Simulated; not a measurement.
# interstitial Re in Re: molecular dynamics

Aim: see whether the interstitial stays in its void or moves on. The start is relaxed first. Runs: 210 steps of 3 fs under a Langevin thermostat at 900 K; 190 steps of 3 fs under a Langevin thermostat at 1260 K. The host cell (hcp) has 12 atoms; the extra atom is the last.

Method: DFT LDA, plane waves, PAW, scalar-relativistic, no spin polarisation.

### 1 Starting point

The cell holds 13 atoms (Re13): a = 5.520 Å, b = 8.280 Å, c = 4.457 Å, α = 90.00°, β = 90.00°, γ = 120.00°.

Coordinates:

```
CELL_PARAMETERS angstrom
5.52000 0.00000 0.00000
-4.14000 7.17069 0.00000
0.00000 0.00000 4.45740
ATOMIC_POSITIONS crystal
Re 0.00000 0.00000 0.00000
Re 0.16667 0.22222 0.50000
Re 0.00000 0.33333 0.00000
Re 0.16667 0.55556 0.50000
Re 0.00000 0.66667 0.00000
Re 0.16667 0.88889 0.50000
Re 0.50000 0.00000 0.00000
Re 0.66667 0.22222 0.50000
Re 0.50000 0.33333 0.00000
Re 0.66667 0.55556 0.50000
Re 0.50000 0.66667 0.00000
Re 0.66667 0.88889 0.50000
Re 0.49457 0.66800 0.37241
```

### 2 Preparing the start

File input.yaml:

```yaml
accuracy: low
crystal:
  lattice:
    - [5.52, 0.0, 0.0]
    - [-4.14, 7.17069, 0.0]
    - [0.0, 0.0, 4.4574]
  atoms:
    - { symbol: Re, position: [0.0, 0.0, 0.0] }
    - { symbol: Re, position: [0.1666667, 0.2222222, 0.5] }
    - { symbol: Re, position: [0.0, 0.3333333, 0.0] }
    - { symbol: Re, position: [0.1666667, 0.5555556, 0.5] }
    - { symbol: Re, position: [0.0, 0.6666667, 0.0] }
    - { symbol: Re, position: [0.1666667, 0.8888889, 0.5] }
    - { symbol: Re, position: [0.5, 0.0, 0.0] }
    - { symbol: Re, position: [0.6666667, 0.2222222, 0.5] }
    - { symbol: Re, position: [0.5, 0.3333333, 0.0] }
    - { symbol: Re, position: [0.6666667, 0.5555556, 0.5] }
    - { symbol: Re, position: [0.5, 0.6666667, 0.0] }
    - { symbol: Re, position: [0.6666667, 0.8888889, 0.5] }
    - { symbol: Re, position: [0.4945718, 0.6680005, 0.3724066] }
basis:
  ecutwfc: 420.0
kpoints:
  mp_grid: { grid: [3, 2, 3] }
hamiltonian:
  xc: lda
scf:
  occupations: { method: fermi_dirac, width: 0.1 }
  lower_state_search: "off"
relax:
  f_tol: 0.08
  max_steps: 25
  adjacent_minimum: "off"
output:
  write_density: true
  write_potential: true
  elf: true
  volumetric_format: npy
```

Launch:

```
$ dft run input.yaml --threads 2 --pin off --max-ram 5120MiB --backend cpu --events-out ev --progress --plain --runs-dir out
```

What it wrote, shortened:

```text
Warning: RAYON_NUM_THREADS=2 ignored (pool sized by the plan → 2); use --threads N
[...]
Pseudopotentials: kind: paw
Pseudopotential: Re, paw, valence charge 15, recommended cutoff 420 eV (normal), Re.paw
Functional definition: SPW92
[...]
Crystal: 13 atoms, lattice volume = 176.434 Å³
Basis set: ecut = 420 eV, 3465 PW (Γ)
Bands: 117, of which v1, the nominal top of the filled ones, is band 98 counted from 1 (97 counted from 0)
Symmetry: 1 space group operations
Space group: P1 (ITA 1), of the structure as read, at distance tolerance 5.6e-5 Å
k-points: 10 of 18 (time reversal used)
[...]
SCF iter   1: F=—  HF=-137838.951638 eV  |F-HF|=—  |Δ(HF+E_count)|=         —  Δρ=7.01e-2  dr2=3.85e1  ethr=1.77e-3  ⟨swp⟩=6.0  Hψ=4348  notcnv=0  defer=1
[...]
relax step   9: F+E_penalty+E_count = -137891.42745345 eV  Δ(F+E_penalty+E_count) = -2.326e-1 eV  max|allowed force component| = 1.111e0 eV/Å  Δτ_max = 0.2000 Å  (6 SCF iters, dr2 threshold 1.00e-4 eV, accepted)
[...]
relax step  13: F+E_penalty+E_count = -137891.59679596 eV  Δ(F+E_penalty+E_count) = -2.061e-2 eV  max|allowed force component| = 2.465e-1 eV/Å  Δτ_max = 0.0609 Å  (6 SCF iters, accepted)
[...]
relax step  15: F+E_penalty+E_count = -137891.70286008 eV  Δ(F+E_penalty+E_count) = -4.876e-2 eV  max|allowed force component| = 7.800e-1 eV/Å  Δτ_max = 0.0661 Å  (6 SCF iters, dr2 threshold 1.00e-4 eV, accepted)
[...]
relax step  16: F+E_penalty+E_count = -137891.61231528 eV  Δ(F+E_penalty+E_count) = +9.054e-2 eV  max|allowed force component| = 8.487e-1 eV/Å  Δτ_max = 0.2000 Å  (6 SCF iters, dr2 threshold 1.00e-4 eV, rejected (line search))
[...]
```

### 3 More of the same log: start relaxed

Output, continued:

```text
relax step  17: F+E_penalty+E_count = -137891.66010215 eV  Δ(F+E_penalty+E_count) = +4.276e-2 eV  max|allowed force component| = 7.026e-1 eV/Å  Δτ_max = 0.0958 Å  (7 SCF iters, rejected (line search))
preconditioner: auto → Kerker (q_TF=auto, 2.774 Å⁻¹)  [metal: Δε(μ)=0.132 eV  Ē_g=6.032 eV  σ=0.100 eV  W_gap=0.29  n_scr=64 (ndim 8)  ℏωp=26.7 eV  f_vac=0.000  D(μ)=7.46/eV (n_scr^D=64)]
relax step  18: F+E_penalty+E_count = -137891.76197092 eV  Δ(F+E_penalty+E_count) = -5.911e-2 eV  max|allowed force component| = 1.429e-1 eV/Å  Δτ_max = 0.0466 Å  (6 SCF iters, accepted)
preconditioner: auto → Kerker (q_TF=auto, 2.774 Å⁻¹)  [metal: Δε(μ)=0.127 eV  Ē_g=6.031 eV  σ=0.100 eV  W_gap=0.29  n_scr=64 (ndim 8)  ℏωp=26.7 eV  f_vac=0.000  D(μ)=7.37/eV (n_scr^D=64)]
relax step  19: F+E_penalty+E_count = -137891.77286132 eV  Δ(F+E_penalty+E_count) = -1.089e-2 eV  max|allowed force component| = 7.611e-2 eV/Å  Δτ_max = 0.0538 Å  (6 SCF iters, accepted)
NSCF: frozen V_eff on 10 k-points
the band table was solved once a step of the walk had ended and its energy, with any forces and stress, was formed, with the checks that follow a solve (4456 applications of the Hamiltonian). They found nothing against the state; the energy, forces and stress were not computed again (output.eigenvalues in the input reference)
[...]
SCF converged after 6 iterations
Free energy (F): -137891.772861 eV
Harris-Foulkes:  -137891.772861 eV  (|F-HF|=5.31e-8)
Internal energy: -137891.519022 eV  (E = F + TS)
E sigma→0 (E₀):  -137891.645942 eV
Entropy (-TS):   -0.253839 eV (-19.526 meV/atom)
Fermi energy:    26.437515 eV
--- Per-component energies (eV) ---
  E_band       = -568.579639
  E_kinetic    = 7152.986220
  E_local      = -9422.846042  (includes V_loc(G=0)·N_el)
  E_nonlocal   = 711.949357
  E_hartree    = 3469.855781
  E_xc         = -5246.509705
  E_vxc        = -4005.197467  (∫ρ·V_xc dr)
  E_paw        = -109234.317117  (= ΣΔE_a)
  E_vpaw       = -1945.184141  (= ΣTr[D̂ρ^β])
  E_aug_tail   = -0.000956  (compensation charges beyond the density's cutoff)
  E_ewald      = -25326.784550
  E_core_change = 4.147990  (= ΣΔE_core)
  E_smearing   = -0.253839  (= −TS)
  E_closure    = 0.000000  (closes the sum)
  Σ components = -137891.772861   (vs F -137891.772861, Δ=0.00e0)
--- Forces (eV/Å), atoms counted from 1 ---
  atom   1  Re    -0.03235589    -0.01388267     0.07610927
  atom   2  Re     0.02911688     0.00173957    -0.02002320
  atom   3  Re     0.00012319     0.07205165     0.01139738
  atom   4  Re    -0.02347584    -0.05856276    -0.00564143
  atom   5  Re     0.00990579     0.00467099    -0.04802848
  atom   6  Re    -0.02409862    -0.00319833     0.02557219
  atom   7  Re     0.00026816    -0.01547490     0.01599754
  atom   8  Re     0.01996094     0.01069409     0.00100643
  atom   9  Re    -0.00657754    -0.01898147    -0.03391235
  atom  10  Re     0.01735728     0.02316492    -0.02785775
  atom  11  Re     0.02095630    -0.02799708     0.00589727
  atom  12  Re    -0.02108191     0.06033725    -0.05452772
  atom  13  Re     0.00992004    -0.03458064     0.05400977
  max |Σ_I F_I| component: 1.94e-5 eV/Å
--- Band table (eV; the first three rows and the last of 10) ---
  k-point 0: bands = ["-53.8844", "-53.7319", "-53.6554", "-53.6258", "-53.5665", "-53.5431", "-53.5297", "-53.4866", "-53.4635", "-53.4506", "-53.4318", "-53.4276", "-53.3760", "-17.0471", "-16.7101", "-16.5717", "-16.4276", "-16.3976", "-16.2991", "-16.2217", "-16.1566", "-16.0951", "-16.0489", "-16.0318", "-15.9105", "-15.9031", "-15.7892", "-15.7708", "-15.7027", "-15.6320", "-15.5608", "-15.5385", "-15.4716", "-15.4365", "-15.3894", "-15.3561", "-15.3201", "-15.3141", "-15.2156", "-15.1608", "-15.1463", "-15.0791", "-15.0477", "-14.9882", "-14.9394", "-14.8992", "-14.8676", "-14.8229", "-14.7987", "-14.7636", "-14.7035", "-14.5764", "15.6850", "18.9438", "19.0645", "19.1269", "19.3504", "19.7799", "19.8685", "19.9164", "19.9893", "20.2854", "20.4179", "20.5328", "20.5813", "20.8914", "20.9734", "21.1699", "21.2836", "21.4143", "21.7263", "22.0013", "22.1640", "22.2920", "22.4311", "22.7399", "22.7765", "22.8584", "23.1758", "23.4053", "23.4508", "23.6475", "23.7744", "24.0882", "24.1601", "24.2761", "24.4818", "24.6082", "24.6965", "24.8743", "25.0644", "25.3037", "25.3767", "25.5709", "25.7794", "25.8895", "26.0402", "26.1397", "26.4981", "26.9188", "27.1420", "27.3812", "27.7963", "27.9223", "28.1944", "28.3161", "28.5990", "28.7609", "28.8410", "29.0847", "29.3230", "29.4831", "29.7575", "29.9558", "30.0346", "30.1366", "30.2923"]
  k-point 1: bands = ["-53.8368", "-53.7473", "-53.6739", "-53.6194", "-53.5838", "-53.5461", "-53.5220", "-53.4860", "-53.4717", "-53.4481", "-53.4365", "-53.4223", "-53.3805", "-17.0074", "-16.7193", "-16.5924", "-16.4835", "-16.3859", "-16.3369", "-16.2466", "-16.1989", "-16.1566", "-16.0947", "-16.0463", "-15.9899", "-15.9267", "-15.8008", "-15.6797", "-15.6358", "-15.5908", "-15.4894", "-15.4362", "-15.4060", "-15.3709", "-15.3333", "-15.2746", "-15.2473", "-15.2295", "-15.1647", "-15.1452", "-15.1360", "-15.1131", "-15.0612", "-15.0115", "-14.9842", "-14.9596", "-14.9445", "-14.8981", "-14.8670", "-14.7977", "-14.7431", "-14.5926", "16.9795", "18.7888", "18.9682", "19.0540", "19.1793", "19.3358", "19.6218", "19.7604", "20.0197", "20.2240", "20.3113", "20.4979", "20.5938", "20.8928", "21.0549", "21.2764", "21.4750", "21.5938", "21.7626", "21.8836", "22.0108", "22.1805", "22.3364", "22.5108", "22.6840", "23.0289", "23.1961", "23.3636", "23.4356", "23.6545", "23.8663", "23.9095", "24.1457", "24.2789", "24.4771", "24.5012", "24.7401", "24.8716", "25.0721", "25.2861", "25.3735", "25.5841", "25.8608", "26.0301", "26.2033", "26.6327", "26.7290", "26.9945", "27.2611", "27.4663", "27.5961", "27.8408", "28.0794", "28.2304", "28.4380", "28.6362", "28.8549", "28.9523", "29.1330", "29.2857", "29.5511", "29.7428", "29.8119", "29.9406", "30.1284"]
  k-point 2: bands = ["-53.8777", "-53.7543", "-53.6330", "-53.6146", "-53.5986", "-53.5389", "-53.5121", "-53.4883", "-53.4666", "-53.4468", "-53.4376", "-53.4283", "-53.3761", "-17.0852", "-16.6089", "-16.5316", "-16.4529", "-16.4286", "-16.3282", "-16.2960", "-16.1989", "-16.1325", "-16.0900", "-16.0296", "-15.9024", "-15.8060", "-15.7882", "-15.7130", "-15.6965", "-15.6603", "-15.5771", "-15.5157", "-15.4469", "-15.3968", "-15.3447", "-15.3172", "-15.3025", "-15.2530", "-15.2342", "-15.1873", "-15.1269", "-15.0865", "-15.0489", "-15.0165", "-14.9804", "-14.9231", "-14.8908", "-14.8407", "-14.8016", "-14.7822", "-14.7341", "-14.5575", "16.8035", "16.8565", "19.0257", "19.3596", "19.5112", "19.8164", "19.8597", "20.0133", "20.1419", "20.3237", "20.4435", "20.5275", "20.7405", "20.8606", "20.9633", "21.1776", "21.4081", "21.4703", "21.5957", "21.6957", "21.9388", "22.1961", "22.5199", "22.7412", "22.7993", "22.9909", "23.0769", "23.4275", "23.5159", "23.7871", "24.0229", "24.1935", "24.4120", "24.4506", "24.5130", "24.6067", "24.7851", "24.8599", "25.1866", "25.2418", "25.3130", "25.5083", "25.6747", "25.8079", "26.0336", "26.1831", "26.5773", "26.7510", "26.9970", "27.5549", "27.7728", "27.8417", "28.1629", "28.3090", "28.3972", "28.5803", "28.7179", "29.0337", "29.4357", "29.6807", "29.7587", "29.8544", "30.0377", "30.2044", "30.2509"]
  k-point 9: bands = ["-53.8276", "-53.7420", "-53.6662", "-53.6371", "-53.5859", "-53.5569", "-53.5323", "-53.4871", "-53.4705", "-53.4413", "-53.4343", "-53.4180", "-53.3753", "-16.9996", "-16.6835", "-16.5502", "-16.4329", "-16.4033", "-16.2712", "-16.2319", "-16.2049", "-16.1259", "-16.0487", "-15.9693", "-15.9166", "-15.8776", "-15.8351", "-15.7652", "-15.6923", "-15.6408", "-15.5706", "-15.4937", "-15.4456", "-15.3944", "-15.3744", "-15.3191", "-15.2859", "-15.2515", "-15.2354", "-15.2012", "-15.1453", "-15.0973", "-15.0313", "-14.9903", "-14.9701", "-14.9537", "-14.9278", "-14.8743", "-14.8283", "-14.7870", "-14.7156", "-14.5890", "17.9143", "18.9344", "19.0274", "19.1761", "19.3599", "19.4839", "19.8597", "19.9955", "20.1418", "20.2139", "20.3719", "20.5673", "20.6372", "20.9585", "21.0500", "21.1676", "21.3061", "21.5511", "21.7107", "21.7779", "22.0193", "22.0839", "22.3045", "22.3949", "22.5841", "22.7425", "22.9444", "23.1361", "23.3106", "23.4486", "23.5799", "23.9103", "24.0174", "24.2684", "24.3449", "24.4524", "24.7006", "24.7468", "24.9978", "25.1565", "25.3065", "25.6380", "25.7628", "26.0573", "26.2684", "26.4549", "26.6329", "26.9209", "27.1064", "27.3619", "27.4891", "27.6055", "27.9435", "28.0415", "28.1955", "28.3549", "28.5435", "28.6953", "28.8438", "29.2433", "29.4726", "29.6164", "29.8272", "29.9018", "30.1203"]
--- Relaxed structure (19 steps of the walk, 17 accepted, 0 SCFs on fresh bases) ---
  F+E_penalty+E_count = -137891.77286132 eV   max|allowed force component| = 7.611e-2 eV/Å
  atoms:
    - { symbol: Re, position: [0.07317085441590682, 0.02093484717194469, 0.1607886680910247] }
    - { symbol: Re, position: [0.1850530906362565, 0.2538012616270875, 0.524740671205308] }
    - { symbol: Re, position: [-0.04096977754729553, 0.306152073932341, -0.013464080279183813] }
    - { symbol: Re, position: [0.09120468763384215, 0.5142852449633081, 0.4550311849393745] }
    - { symbol: Re, position: [-0.035020374473612004, 0.6515098567156146, -0.02210354138877266] }
    - { symbol: Re, position: [0.175817743493682, 0.8454760725704406, 0.5177760289404086] }
    - { symbol: Re, position: [0.46061295877549974, 0.0007947334835298608, -0.04493024455293398] }
    - { symbol: Re, position: [0.629580769117364, 0.19141270086788803, 0.46884442269393495] }
    - { symbol: Re, position: [0.5012292790325339, 0.3267179258785471, -0.01753694067269726] }
    - { symbol: Re, position: [0.6631753339738521, 0.5424787417488961, 0.4559685264430283] }
    - { symbol: Re, position: [0.426436890723079, 0.6023290266267196, -0.12269456954455998] }
    - { symbol: Re, position: [0.8142668594641519, 0.9429246949494844, 0.72033408141231] }
    - { symbol: Re, position: [0.5500136847547396, 0.8025167194641983, 0.28965239271275833] }
```

It took 2.7 min on 2 threads of Intel Xeon Platinum 8259CL at 2.50GHz (Skylake/Cascade Lake), shared host; peak memory 0.7 GiB.

Relaxation path:

| step | energy from step 1 (eV/cell) | largest force component (eV/Å) |
| --- | --- | --- |
| 1 | 0.0000 | 71.4795 |
| 2 | -35.0958 | 30.2273 |
| 3 | -48.3127 | 12.0491 |
| 4 | -52.9680 | 4.5308 |
| 5 | -54.6809 | 1.6280 |
| 6 | -55.4652 | 1.7454 |
| 7 | -56.2352 | 1.8039 |
| 8 | -56.5486 | 1.7966 |
| 9 | -56.7812 | 1.1107 |
| 10 | -56.7832 | 0.9899 |
| 11 | -56.9163 | 0.1824 |
| 12 | -56.9299 | 0.1703 |
| 13 | -56.9505 | 0.2465 |
| 14 | -57.0078 | 0.7469 |
| 15 | -57.0566 | 0.7800 |
| 16x | -56.9660 | 0.8487 |
| 17x | -57.0138 | 0.7026 |
| 18 | -57.1157 | 0.1429 |
| 19 | -57.1266 | 0.0761 |

Step 1 is the start. 2 steps were tried and not accepted (marked x).

The atom that moved most is Re12, by 1.21 Å.

### 4 Run 1

210 steps of 3 fs under a Langevin thermostat at 900 K, from the relaxed start.

File input.yaml:

```yaml
accuracy: low
crystal:
  lattice:
    - [5.52, 0.0, 0.0]
    - [-4.14, 7.17069, 0.0]
    - [0.0, 0.0, 4.4574]
  atoms:
    - { symbol: Re, position: [0.07317085, 0.02093485, 0.16078867] }
    - { symbol: Re, position: [0.18505309, 0.25380126, 0.52474067] }
    - { symbol: Re, position: [-0.04096978, 0.30615207, -0.01346408] }
    - { symbol: Re, position: [0.09120469, 0.51428524, 0.45503118] }
    - { symbol: Re, position: [-0.03502037, 0.65150986, -0.02210354] }
    - { symbol: Re, position: [0.17581774, 0.84547607, 0.51777603] }
    - { symbol: Re, position: [0.46061296, 0.00079473, -0.04493024] }
    - { symbol: Re, position: [0.62958077, 0.1914127, 0.46884442] }
    - { symbol: Re, position: [0.50122928, 0.32671793, -0.01753694] }
    - { symbol: Re, position: [0.66317533, 0.54247874, 0.45596853] }
    - { symbol: Re, position: [0.42643689, 0.60232903, -0.12269457] }
    - { symbol: Re, position: [0.81426686, 0.94292469, 0.72033408] }
    - { symbol: Re, position: [0.55001368, 0.80251672, 0.28965239] }
basis:
  ecutwfc: 420.0
kpoints:
  mp_grid: { grid: [3, 2, 3] }
hamiltonian:
  xc: lda
scf:
  occupations: { method: fermi_dirac, width: 0.1 }
  lower_state_search: "off"
md:
  timestep: 3
  n_steps: 210
  ensemble: nvt_langevin
  temperature: 900.0
  initial_velocities: maxwell_boltzmann
  seed: 210985
  friction: 0.005
```

Launch:

```
$ dft run input.yaml --threads 2 --pin off --max-ram 5120MiB --backend cpu --events-out ev --progress --plain --runs-dir out
```

What it wrote, shortened:

```text
Warning: md: disabling space-group detection — thermal motion breaks the input geometry's symmetry, so no spatial operation reduces the k-mesh or symmetrises the density; time reversal is kept, so that k and −k are solved as one point where they differ and the mesh holds both, and exact [...]
Warning: RAYON_NUM_THREADS=2 ignored (pool sized by the plan → 2); use --threads N
[...]
Pseudopotentials: kind: paw
Pseudopotential: Re, paw, valence charge 15, recommended cutoff 420 eV (normal), Re.paw
Functional definition: SPW92
[...]
Crystal: 13 atoms, lattice volume = 176.434 Å³
[...]
md step    11: t =    33.00 fs  T =   384.0 K  F+E_penalty+E_count = -137890.77442441 eV  E_kin = 0.645346 eV  (5 SCF iters)
[...]
md step    22: t =    66.00 fs  T =   451.9 K  F+E_penalty+E_count = -137890.90848728 eV  E_kin = 0.759314 eV  (5 SCF iters)
[...]
md step    33: t =    99.00 fs  T =   328.2 K  F+E_penalty+E_count = -137890.62932191 eV  E_kin = 0.551546 eV  (5 SCF iters)
[...]
md step    42: t =   126.00 fs  T =   485.5 K  F+E_penalty+E_count = -137890.75416947 eV  E_kin = 0.815837 eV  (5 SCF iters)
md step    43: t =   129.00 fs  T =   475.8 K  F+E_penalty+E_count = -137890.78018043 eV  E_kin = 0.799470 eV  (5 SCF iters)
```

### 5 More of the same log: dynamics from the start

Output, continued, shortened:

```text
md step    44: t =   132.00 fs  T =   536.7 K  F+E_penalty+E_count = -137890.80296842 eV  E_kin = 0.901926 eV  (5 SCF iters)
[...]
md step    66: t =   198.00 fs  T =   669.8 K  F+E_penalty+E_count = -137890.57493015 eV  E_kin = 1.125450 eV  (5 SCF iters)
[...]
md step    88: t =   264.00 fs  T =   820.6 K  F+E_penalty+E_count = -137890.97728052 eV  E_kin = 1.378844 eV  (5 SCF iters)
[...]
  atom   3  Re     0.47039579     0.90140406     1.93055521
  atom   4  Re    -0.47737194    -3.91980660     0.93621242
  atom   5  Re    -0.69779393    -1.48327252     0.67567290
  atom   6  Re    -0.96069652    -2.43069306    -0.39951055
  atom   7  Re     0.03368749     1.95795241     0.27837689
  atom   8  Re     0.34960970     1.86183627    -1.09403774
[...]
--- MD trajectory: 210 steps, t = 0.0 → 630.0 fs ---
  final state: T = 1138.3 K   F+E_penalty+E_count = -137890.13414077 eV   E_kin = 1.912749 eV
```

Run time: 24 min. Hardware: 2 threads of Intel Xeon Platinum 8259CL at 2.50GHz (Skylake/Cascade Lake), shared host; peak memory 0.81 GiB.

### 6 Frames and traces

One step in 16; energies are changes from step 0; msd is the mean square displacement from the start, the centre of mass held:

| time (fs) | T (K) | potential energy change (meV/atom) | msd Re (Å²) |
| --- | --- | --- | --- |
| 0.0 | 831 | 0.0 | 0.000 |
| 48.0 | 477 | 79.3 | 0.013 |
| 96.0 | 344 | 85.2 | 0.022 |
| 144.0 | 544 | 68.7 | 0.019 |
| 192.0 | 675 | 93.4 | 0.020 |
| 240.0 | 886 | 67.9 | 0.018 |
| 288.0 | 731 | 106.0 | 0.025 |
| 336.0 | 843 | 107.8 | 0.028 |
| 384.0 | 901 | 100.2 | 0.021 |
| 432.0 | 828 | 130.9 | 0.021 |
| 480.0 | 848 | 137.9 | 0.019 |
| 528.0 | 1088 | 99.1 | 0.012 |
| 576.0 | 1162 | 101.3 | 0.017 |
| 624.0 | 1178 | 126.4 | 0.030 |
| 630.0 | 1138 | 126.1 | 0.031 |

time (fs), T (K) and a bar:
```
      0.0        831 #################
     27.0        436 ##
     54.0        433 ##
     81.0        389 
    111.0        402 
    138.0        566 #######
    165.0        697 ############
    192.0        675 ###########
    219.0        699 ############
    246.0        928 ####################
    273.0        773 ##############
    300.0        680 ###########
    330.0        744 #############
    357.0        846 #################
    384.0        901 ###################
    411.0       1103 ###########################
    438.0        904 ###################
    465.0       1116 ###########################
    492.0        741 #############
    519.0        967 ######################
    549.0       1188 ##############################
    576.0       1162 #############################
    603.0        710 ############
    630.0       1138 ############################
```

Maxima of the velocity power spectrum (cm⁻¹, relative height; resolution about 110 cm⁻¹): 150 (100).

[end of part 1 of 2]
